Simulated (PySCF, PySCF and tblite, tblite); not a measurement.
# C₄H₃BrO: telling isomers apart by computed NMR, part 2 of 2

PySCF and tblite. Atoms count from 0. The steps go on from the part before.

## (7) The ensemble, isomer B: properties at PBE0/pcSseg-1 in acetonitrile

The job: settings as JSON, then the geometry in Å.

```
{"job": {"study": "conf", "smiles": "Brc1ccco1", "search": {"seed": 3254, "n_embed": 45, "ff_keep": 10, "window": 2.5, "nmax": 6, "temps": [250, 298.15, 350], "t_ref": 298.15, "order": 0.001}, "level": {"nmr": {"xc": "PBE0", "basis": "pcSseg-1", "solvent": "acetonitrile"}}, "kind": "conf"}, "charge": 0, "multiplicity": 1}
Br     2.937309    -0.574564     0.008838
C      1.100137    -0.249039     0.001016
C      0.399055     0.917974    -0.003153
C     -0.962822     0.526089    -0.006969
C     -0.969639    -0.833836    -0.004656
O      0.287242    -1.315135     0.000136
H      0.800428     1.909569    -0.003473
H     -1.812833     1.176070    -0.010494
H     -1.765316    -1.551134    -0.006426
```

Log:

```text
conformer  sym    E(xTB)   E(DFT)   G(298.15 K)  weight  dipole/D
    1     Cs      0.000    0.000    0.000   1.0000    2.062

mean shielding (ppm) by class
class atoms           250 K   298.15 K      350 K
  0 Br 0           2107.765   2107.765   2107.765
  1 C  1             44.642     44.642     44.642
  2 C  2             65.906     65.906     65.906
  3 C  3             66.924     66.924     66.924
  4 C  4             35.919     35.919     35.919
  5 O  5             22.579     22.579     22.579
  6 H  6             24.668     24.668     24.668
  7 H  7             24.628     24.628     24.628
  8 H  8             23.845     23.845     23.845
```

Wall time 8.7 s (1 thread of Intel Xeon 6975P-C, shared host). This counts the runs that the step sums up.

The search (ETKDG and KDG, MMFF94s, GFN2-xTB) embedded 45 structures, kept 1 distinct ones after the force field and 1 after xTB; 1 was carried on (window 2.5 kcal/mol at the search's own energies). Energies: PBE0/pcSseg-1 in acetonitrile with D3(BJ).

The conformers at 298 K:

```tsv
no.	group	mirror pair	ΔE xTB	ΔE DFT	ΔG	weight (%)	μ (D)	A, B, C (GHz)
1	Cs	no	0.00	0.00	0.00	100.0	2.06	9.33, 1.35, 1.18
```

Energies in kcal/mol. ΔG holds xTB vibrations and rotation, symmetry numbers and mirror pairs.

Shifts against references run at the same level ($^{13}$C TMS 187.9, $^{1}$H TMS 31.69, $^{17}$O H2O 344.2 ppm of shielding), by class of atoms, at 298 K:

```tsv
atoms	environment	average
C4	aromatic CH next to the ring oxygen	151.9
C1	aromatic carbon bearing bromine	143.2
C2	aromatic CH	122.0
C3	aromatic CH	120.9
H8	hydrogen on an aromatic CH next to the ring oxygen	7.85
H7	hydrogen on an aromatic CH	7.06
H6	hydrogen on an aromatic CH	7.02
Br0	bromine bonded to C	2108 (σ)
O5	aromatic ring oxygen	321.6
```

Effective distances for nuclear Overhauser effects, ⟨r⁻⁶⟩^(−1/6) over all pairs of two classes (Å): H6···H7 2.71; H7···H8 2.73.

## (8) Shieldings, isomer A, conformer 1: OPBE/pcSseg-1 in chloroform

The job: settings as JSON, then the geometry in Å.

```
{"job": {"xc": "OPBE", "basis": "pcSseg-1", "solvent": "chloroform", "kind": "nmr", "pop": false}, "charge": 0, "multiplicity": 1}
Br     2.697115     0.659429    -0.287184
C      0.905237     0.137718    -0.088547
C     -0.230833     0.985971    -0.100551
C     -1.291657     0.154609     0.078797
O     -0.889107    -1.120274     0.197223
C      0.446912    -1.133397     0.095834
H     -0.236076     2.048365    -0.224891
H     -2.344292     0.346547     0.137520
H      0.956263    -2.072974     0.166620
```

Log:

```text
coarse grid: 40648 points
cycle   1  E = -2803.8818683791  dE = -1.760e-01  |g| = 7.907e-01  |ddm| = 3.290e+00
cycle   2  E = -2803.8200588926  dE =  6.181e-02  |g| = 7.796e-01  |ddm| = 9.036e-01
cycle   3  E = -2803.9055234605  dE = -8.546e-02  |g| = 3.553e-01  |ddm| = 7.965e-01
cycle   4  E = -2803.9267556485  dE = -2.123e-02  |g| = 1.084e-01  |ddm| = 2.634e-01
cycle   5  E = -2803.9290551695  dE = -2.300e-03  |g| = 3.266e-02  |ddm| = 1.139e-01
cycle   6  E = -2803.9293014379  dE = -2.463e-04  |g| = 1.197e-02  |ddm| = 3.623e-02
cycle   7  E = -2803.9293379052  dE = -3.647e-05  |g| = 1.613e-03  |ddm| = 1.157e-02
cycle   8  E = -2803.9293383077  dE = -4.025e-07  |g| = 1.105e-03  |ddm| = 2.460e-03
final grid: 85232 points
cycle   9  E = -2803.9293534182  dE =  1.180e-06  |g| = 2.406e-03  |ddm| = 3.816e-03
cycle  10  E = -2803.9293475115  dE =  5.907e-06  |g| = 5.258e-03  |ddm| = 6.962e-03
cycle  11  E = -2803.9293549530  dE = -7.442e-06  |g| = 3.477e-04  |ddm| = 4.752e-03
cycle  12  E = -2803.9293549844  dE = -3.141e-08  |g| = 4.588e-05  |ddm| = 3.282e-04
cycle  13  E = -2803.9293549849  dE = -4.434e-10  |g| = 1.646e-05  |ddm| = 4.681e-05
converged SCF energy = -2803.9293549849

GIAO shielding tensors (ppm)
atom      isotropic    diamagn.    paramagn.     s11        s22        s33       span
  0 Br    2229.863    3122.939    -893.076   1711.770   2061.313   2916.505   1204.735
  1 C       72.276     255.419    -183.144      6.251     88.272    122.304    116.054
  2 C       73.581     248.005    -174.424     -3.554     73.261    151.035    154.589
  3 C       48.779     251.158    -202.379    -19.818     54.143    112.012    131.830
  4 O       36.304     393.085    -356.781   -117.466    -30.029    256.406    373.872
  5 C       49.534     248.236    -198.702    -20.220     60.672    108.149    128.369
  6 H       24.836      31.268      -6.432     22.127     24.312     28.070      5.943
  7 H       23.945      29.364      -5.419     21.041     24.606     26.188      5.146
  8 H       24.014      29.628      -5.615     20.357     23.940     27.744      7.387
```

Run time: 7 s. Hardware: 1 thread of Intel Xeon 6975P-C, shared host.

This run: HOMO -5.75 eV, LUMO -0.86 eV; dipole 1.40 D.

## (9) Averages, isomer A: properties at OPBE/pcSseg-1 in chloroform

The job: settings as JSON, then the geometry in Å.

```
{"job": {"study": "conf", "smiles": "Brc1ccoc1", "search": {"seed": 3254, "n_embed": 45, "ff_keep": 10, "window": 2.5, "nmax": 6, "temps": [250, 298.15, 350], "t_ref": 298.15, "order": 0.001}, "level": {"nmr": {"xc": "OPBE", "basis": "pcSseg-1", "solvent": "chloroform"}, "change": "OPBE/pcSseg-1; solvent chloroform"}, "kind": "conf"}, "charge": 0, "multiplicity": 1}
Br     2.697115     0.659429    -0.287184
C      0.905237     0.137718    -0.088547
C     -0.230833     0.985971    -0.100551
C     -1.291657     0.154609     0.078797
O     -0.889107    -1.120274     0.197223
C      0.446912    -1.133397     0.095834
H     -0.236076     2.048365    -0.224891
H     -2.344292     0.346547     0.137520
H      0.956263    -2.072974     0.166620
```

Log:

```text
conformer  sym    E(xTB)   E(DFT)   G(298.15 K)  weight  dipole/D
    1     Cs      0.000    0.000    0.000   1.0000    1.400

mean shielding (ppm) by class
class atoms           250 K   298.15 K      350 K
  0 Br 0           2229.863   2229.863   2229.863
  1 C  1             72.276     72.276     72.276
  2 C  2             73.581     73.581     73.581
  3 C  3             48.779     48.779     48.779
  4 O  4             36.304     36.304     36.304
  5 C  5             49.534     49.534     49.534
  6 H  6             24.836     24.836     24.836
  7 H  7             23.945     23.945     23.945
  8 H  8             24.014     24.014     24.014
```

It took 7 s on 1 thread of Intel Xeon 6975P-C, shared host. This counts the runs that the step sums up.

Against the first level, at 298 K (shieldings, ppm; largest changes first):

```tsv
atoms	PBE0/pcSseg-1 in acetonitrile	OPBE/pcSseg-1 in chloroform	change
Br0	2289	2230	-59
C5	38.4	49.5	+11.2
C3	37.7	48.8	+11.1
C2	65.7	73.6	+7.9
C1	64.5	72.3	+7.8
O4	31.9	36.3	+4.4
H8	23.87	24.01	+0.15
H6	24.72	24.84	+0.12
H7	23.86	23.95	+0.08
```

Weights: from PBE0/pcSseg-1 in acetonitrile energies 1: 100 %; from OPBE/pcSseg-1 in chloroform energies 1: 100 % (with a dispersion term where the level has one and the same thermal terms, so they don't follow from the SCF energies alone). Times: 13 s and 7 s.

## (10) Assigning the signals

The job: settings as JSON, then the geometry in Å.

```
{"job": {"study": "set", "relation": "regioisomers", "members": [{"smiles": "[Br:1][c:2]1[cH:3][cH:4][o:5][cH:6]1"}, {"smiles": "[Br:1][c:2]1[cH:3][cH:4][cH:5][o:6]1"}], "charge": 0, "search": {"seed": 3254, "n_embed": 45, "ff_keep": 10, "window": 2.5, "nmax": 6, "temps": [250, 298.15, 350], "t_ref": 298.15, "order": 0.001}, "level": {"nmr": {"xc": "PBE0", "basis": "pcSseg-1", "solvent": "acetonitrile"}}, "dp4": {"C": [2.5, 10], "H": [0.2, 10]}, "second_levels": [{"nmr": {"xc": "OPBE", "basis": "pcSseg-1", "solvent": "chloroform"}, "wide": true, "change": "OPBE/pcSseg-1; solvent chloroform"}], "kind": "set"}, "charge": 0, "multiplicity": 1}
Br     2.697115     0.659429    -0.287184
C      0.905237     0.137718    -0.088547
C     -0.230833     0.985971    -0.100551
C     -1.291657     0.154609     0.078797
O     -0.889107    -1.120274     0.197223
C      0.446912    -1.133397     0.095834
H     -0.236076     2.048365    -0.224891
H     -2.344292     0.346547     0.137520
H      0.956263    -2.072974     0.166620
```

Log:

```text
isomer  G rel   conformers  SMILES
A     0.000      1   Brc1ccoc1
B     0.966      1   Brc1ccco1

signals of isomer A at the second level: probabilities [0.99992, 8e-05]
```

The 2 candidates (regioisomers), with energies and dipoles from their ensembles above, at 298 K; shieldings at PBE0/pcSseg-1 in acetonitrile:

```tsv
isomer	SMILES	conformers	ΔE	ΔG	μ rms (D)
A	Brc1ccoc1	1	0.00	0.00	1.41
B	Brc1ccco1	1	0.99	0.97	2.06
```

Energies in kcal/mol.

The signals of isomer A, computed at a second level (OPBE/pcSseg-1 in chloroform), stand in for a spectrum. The test takes 4 C values, 3 H values (hydrogens on carbon alone). Each candidate's shieldings are matched to them as sorted lists by a straight-line fit, or by a shift alone where signals are few or close (slope 1; a small slope inflates the errors), and the errors are weighed by Student-t tails (C: width 2.5 ppm, H: width 0.2 ppm).

```tsv
candidate	C slope	C mean error	C largest	H slope	H mean error	H largest	P(C)	P(H)	P(all)
A	1.14	0.1	0.1	1.00	0.02	0.03	96.8	99.8	100.0
B	1.10	1.9	3.6	1.00	0.33	0.50	3.2	0.2	0.0
```

Errors in ppm, probabilities in per cent.

## (11) What came out

What follows sums up all 2 parts.

```
                                                          quantity                                                 value
                                              conformers, isomer A  1; the first in weight is no. 1 (Cs), 100 % at 298 K
                                 root-mean-square dipole, isomer A                                                1.41 D
averaged $^{13}$C shifts, isomer A (PBE0/pcSseg-1 in acetonitrile)                        150.2, 149.5, 123.4, 122.2 ppm
 averaged $^{1}$H shifts, isomer A (PBE0/pcSseg-1 in acetonitrile)                                  7.83, 7.82, 6.97 ppm
                                              conformers, isomer B  1; the first in weight is no. 1 (Cs), 100 % at 298 K
                                 root-mean-square dipole, isomer B                                                2.06 D
averaged $^{13}$C shifts, isomer B (PBE0/pcSseg-1 in acetonitrile)                        151.9, 143.2, 122.0, 120.9 ppm
 averaged $^{1}$H shifts, isomer B (PBE0/pcSseg-1 in acetonitrile)                                  7.85, 7.06, 7.02 ppm
                                             lowest in free energy                                              isomer A
                        signals of A (OPBE/pcSseg-1 in chloroform)                                     best fit A, 100 %
```

What this shows: The search found one conformer for isomer A in the window, so the averages are its own values. Spin-orbit coupling is left out, which matters at and beside the heavy atoms. The search found one conformer for isomer B in the window, so the averages are its own values. Going from PBE0/pcSseg-1 in acetonitrile to OPBE/pcSseg-1 in chloroform moves Br0 of isomer A most, by 59 ppm of raw shielding. The test names the right isomer, A, with 100 %. The stand-in spectrum is computed, so it shares geometries and errors with the candidates; a measured one would test harder.
